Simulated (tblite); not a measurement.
# C3H21InN4: the cost of one run

Computed with tblite 0.8.0 and PySCF 2.14.0; each step states its level. No surroundings beyond the atoms listed, unless a continuum is named. Atoms count from 0, parts from 1.

## 1. The system as given

29 atoms, charge 0, multiplicity 1; geometry: rigid parts in contact. Parts: 1 = atoms 0–12, `[CH3][In]([CH3])[CH3]`, charge 0; 2 = atoms 13–16, `N`, charge 0; 3 = atoms 17–20, `N`, charge 0; 4 = atoms 21–24, `N`, charge 0; 5 = atoms 25–28, `N`, charge 0.

## 2. Search for minima with GFN2-xTB

Job settings and geometry (Å):

```
{"job": {"kind": "dock", "xc": "GFN2-xTB", "basis": "xTB"}, "charge": 0, "multiplicity": 1, "parts": [{"atoms": "0-12", "charge": 0, "multiplicity": 1}, {"atoms": "13-16", "charge": 0, "multiplicity": 1}, {"atoms": "17-20", "charge": 0, "multiplicity": 1}, {"atoms": "21-24", "charge": 0, "multiplicity": 1}, {"atoms": "25-28", "charge": 0, "multiplicity": 1}]}
C      1.238160     1.804168    -0.402060
In     0.033384     0.015636     0.184402
C     -1.557126    -0.502637    -1.282836
C      0.374633    -1.183845     2.039498
H      0.609056     2.663511    -0.626180
H      1.800808     1.565509    -1.304758
H      1.945583     2.097773     0.371617
H     -2.174102     0.370733    -1.498107
H     -1.116118    -0.832094    -2.223128
H     -2.213890    -1.290285    -0.932505
H     -0.028642    -2.190412     1.927050
H      1.444708    -1.268820     2.224282
H     -0.077430    -0.742927     2.925737
N     -1.746229     1.393078     1.433398
H     -1.613464     2.396818     1.420701
H     -2.621860     1.178794     0.972567
H     -1.809239     1.087251     2.396263
N      2.014623    -1.397411    -0.827497
H      2.051487    -2.368039    -0.528900
H      2.114012    -1.370063    -1.838420
H      2.817006    -0.919657    -0.425174
N     -1.691900    -4.051682    -0.110451
H     -2.601018    -3.982459    -0.555101
H     -1.276888    -3.125487    -0.129284
H     -1.117312    -4.652186    -0.689332
N     -4.588164    -2.219383    -0.437511
H     -5.294702    -2.504505     0.228653
H     -3.782880    -1.905565     0.094367
H     -4.946634    -1.422411    -0.950737
```

Level: GFN2-xTB search for minima from random contacts, gas phase.

Started as:

```
$ OMP_NUM_THREADS=1 python cluster_run.py task.json out
```

This one command runs all jobs of the session in turn.

Q: Estimate the wall time of this first job on 1 thread of Arm Neoverse V2, shared host.

About 63 s.
